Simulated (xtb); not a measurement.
# C2H8BFO (SMILES [BH3-][O+](C)CF): GFN1-xTB

Aim: the vertical singlet–triplet gap of C2H8BFO at GFN1-xTB, from 2 runs. 

The results are computed with xtb 6.7.1.

19 further runs of the same task are left out: 19 set aside as unsound or not needed.

## Step 1: The molecule

The species is C2H8BFO (13 atoms), meant as a singlet with charge 0. As SMILES, `[BH3-][O+](C)CF`. Geometry: relaxed at GFN2-xTB. This is one conformer, not always the lowest.

Bond lengths: B1–O2 1.684 Å, O2–C3 1.424 Å, O2–C4 1.385 Å, C4–F5 1.366 Å, B1–H6 1.183 Å, B1–H7 1.180 Å, B1–H8 1.190 Å, C3–H9 1.094 Å, C3–H10 1.092 Å, C3–H11 1.087 Å, C4–H12 1.101 Å, C4–H13 1.093 Å. Some angles: B1–O2–C3 111.8°, B1–O2–C4 109.2°, C3–O2–C4 112.8°, O2–C4–F5 109.4°, O2–B1–H6 103.7°, O2–B1–H7 103.5°, O2–B1–H8 105.1°, O2–C3–H9 110.8°, O2–C3–H10 109.6°, O2–C3–H11 106.7°.

## Step 2: Energy and forces at GFN1-xTB

xtb.inp

```
$chrg 0
$spin 0
$end
```

input.xyz

```xyz
13

B     -1.513990    -0.005190    -0.317070
O      0.154440     0.205790    -0.401910
C      0.846000    -1.038830    -0.387230
C      0.558220     1.056480     0.614130
F      1.868990     1.394170     0.428350
H     -1.941770     1.091500    -0.433920
H     -1.747800    -0.719020    -1.227500
H     -1.711180    -0.490290     0.751170
H      0.633130    -1.590770     0.532980
H      1.919690    -0.863300    -0.481900
H      0.484370    -1.606720    -1.240350
H      0.486230     0.594240     1.611040
H     -0.036330     1.971940     0.552210
```

The run is started by

```sh
xtb --grad --gfn 1 -I xtb.inp --json -P 1 -- input.xyz > out.txt 2> xtb.err
```

Output:

```text
* xtb version 6.7.1
[...]
          :  # basis functions                  36          :
[...]
          :  # electrons                        32          :
[...]
          :  Hamiltonian                  GFN1-xTB          :
[...]
          :  net charge                          0          :
          :  unpaired electrons                  0          :
[...]
   *** convergence criteria satisfied after 10 iterations ***
[...]
         ::                     SUMMARY                     ::
         :::::::::::::::::::::::::::::::::::::::::::::::::::::
         :: total energy             -19.733647369382 Eh    ::
         :: gradient norm              0.020547536236 Eh/a0 ::
         :: HOMO-LUMO gap              7.020884373558 eV    ::
         ::.................................................::
         :: SCC energy               -19.873055360331 Eh    ::
         :: -> electrostatic           0.055145332889 Eh    ::
         :: repulsion energy           0.143094402144 Eh    ::
         :: dispersion energy         -0.003686411195 Eh    ::
         :: halogen bond corr.         0.000000000000 Eh    ::
         :: add. restraining           0.000000000000 Eh    ::
         :: total charge              -0.000000000000 e     ::
         :::::::::::::::::::::::::::::::::::::::::::::::::::::
[...]
        16        2.0000           -0.4182586             -11.3814 (HOMO)
        17                         -0.1602459              -4.3605 (LUMO)
[...]
     #   Z sym  total        # sym  WBO       # sym  WBO       # sym  WBO
 ---------------------------------------------------------------------------
     1   5 B    3.399 --     7 H    0.965     8 H    0.962     6 H    0.962
                             2 O    0.460
     2   8 O    2.371 --     4 C    0.945     3 C    0.892     1 B    0.460
     3   6 C    3.871 --    10 H    0.983     9 H    0.982    11 H    0.982
                             2 O    0.892
     4   6 C    3.802 --    12 H    0.963    13 H    0.961     2 O    0.945
                             5 F    0.906
     5   9 F    1.007 --     4 C    0.906
     6   1 H    0.988 --     1 B    0.962
     7   1 H    0.990 --     1 B    0.965
     8   1 H    0.981 --     1 B    0.962
     9   1 H    1.010 --     3 C    0.982
    10   1 H    1.011 --     3 C    0.983
[...]
          | TOTAL ENERGY              -19.733647369382 Eh   |
          | GRADIENT NORM               0.020547536236 Eh/α |
          | HOMO-LUMO GAP               7.020884373558 eV   |
           -------------------------------------------------
[...]
```

Standard error:

```text
normal termination of xtb
```

Run time: 0.034 s. Hardware: 1 thread of Intel Xeon Platinum 8375C at 2.90GHz (Ice Lake), shared host.

## Step 3: The triplet, same level

input.xyz

```xyz
13
C2H8BFO
B     -1.51399    -0.00519    -0.31707
O      0.15444     0.20579    -0.40191
C      0.84600    -1.03883    -0.38723
C      0.55822     1.05648     0.61413
F      1.86899     1.39417     0.42835
H     -1.94177     1.09150    -0.43392
H     -1.74780    -0.71902    -1.22750
H     -1.71118    -0.49029     0.75117
H      0.63313    -1.59077     0.53298
H      1.91969    -0.86330    -0.48190
H      0.48437    -1.60672    -1.24035
H      0.48623     0.59424     1.61104
H     -0.03633     1.97194     0.55221
```

The run is started by

```sh
xtb input.xyz --gfn 1 --grad --uhf 2 | tee out.txt
```

Output:

```text
* xtb version 6.7.1
[...]
          :  # basis functions                  36          :
[...]
          :  # electrons                        32          :
[...]
          :  Hamiltonian                  GFN1-xTB          :
[...]
          :  net charge                          0          :
          :  unpaired electrons                  2          :
[...]
   *** convergence criteria satisfied after 21 iterations ***
[...]
         ::                     SUMMARY                     ::
         :::::::::::::::::::::::::::::::::::::::::::::::::::::
         :: total energy             -19.411801326664 Eh    ::
         :: gradient norm              0.037170707664 Eh/a0 ::
         :: HOMO-LUMO gap              0.084222321891 eV    ::
         ::.................................................::
         :: SCC energy               -19.551209317613 Eh    ::
         :: -> electrostatic           0.040293539188 Eh    ::
         :: repulsion energy           0.143094402144 Eh    ::
         :: dispersion energy         -0.003686411195 Eh    ::
         :: halogen bond corr.         0.000000000000 Eh    ::
         :: add. restraining           0.000000000000 Eh    ::
         :: total charge               0.000000000000 e     ::
         :::::::::::::::::::::::::::::::::::::::::::::::::::::
[...]
        17        0.8351           -0.1278053              -3.4778 (HOMO)
        18        0.1631           -0.1247102              -3.3935 (LUMO)
[...]
     #   Z sym  total        # sym  WBO       # sym  WBO       # sym  WBO
 ---------------------------------------------------------------------------
     1   5 B    2.939 --     7 H    0.785     8 H    0.757     6 H    0.741
                             2 O    0.563
     2   8 O    2.397 --     4 C    0.913     3 C    0.841     1 B    0.563
     3   6 C    3.777 --    11 H    0.957     9 H    0.955    10 H    0.945
                             2 O    0.841
     4   6 C    3.743 --    12 H    0.935    13 H    0.933     2 O    0.913
                             5 F    0.890
     5   9 F    1.006 --     4 C    0.890
     6   1 H    0.939 --     1 B    0.741
     7   1 H    0.851 --     1 B    0.785
     8   1 H    0.870 --     1 B    0.757
     9   1 H    1.099 --     3 C    0.955
    10   1 H    1.136 --     3 C    0.945
[...]
          | TOTAL ENERGY              -19.411801326664 Eh   |
          | GRADIENT NORM               0.037170707664 Eh/α |
          | HOMO-LUMO GAP               0.084222321891 eV   |
           -------------------------------------------------
[...]
```

Standard error:

```text
normal termination of xtb
```

It took 0.038 s on 1 thread of Intel Xeon Platinum 8375C at 2.90GHz (Ice Lake), shared host.

## Step 4: Results

Level: GFN1-xTB.

| quantity | value |
| --- | --- |
| singlet: total energy | -19.73365 Eh |
| singlet: dipole moment | 3.37 D |
| singlet: HOMO energy | -11.38 eV |
| singlet: LUMO energy | -4.36 eV |
| singlet: HOMO–LUMO gap | 7.02 eV |
| singlet: dispersion energy | -9.68 kJ/mol |
| singlet: largest force on an atom | 0.685 eV/Å |
| triplet: total energy | -19.41180 Eh |
| triplet: dipole moment | 2.38 D |
| triplet: HOMO energy (partly filled) | -3.48 eV |
| triplet: LUMO energy | -3.39 eV |
| triplet: dispersion energy | -9.68 kJ/mol |
| triplet: largest force on an atom | 0.942 eV/Å |
| vertical energy of the triplet above the singlet | 8.758 eV |

The method runs without spin polarisation, so open shells lack the exchange term that lowers high spin: such gaps come out too high and can have the wrong sign. The largest force (singlet) is 0.69 eV/Å: the shape isn't a stationary point for this species at this level. At this shape the triplet lies 8.76 eV (202 kcal/mol) above the singlet. Mulliken charges (triplet) run from -0.30 on O2 to +0.42 on C4.
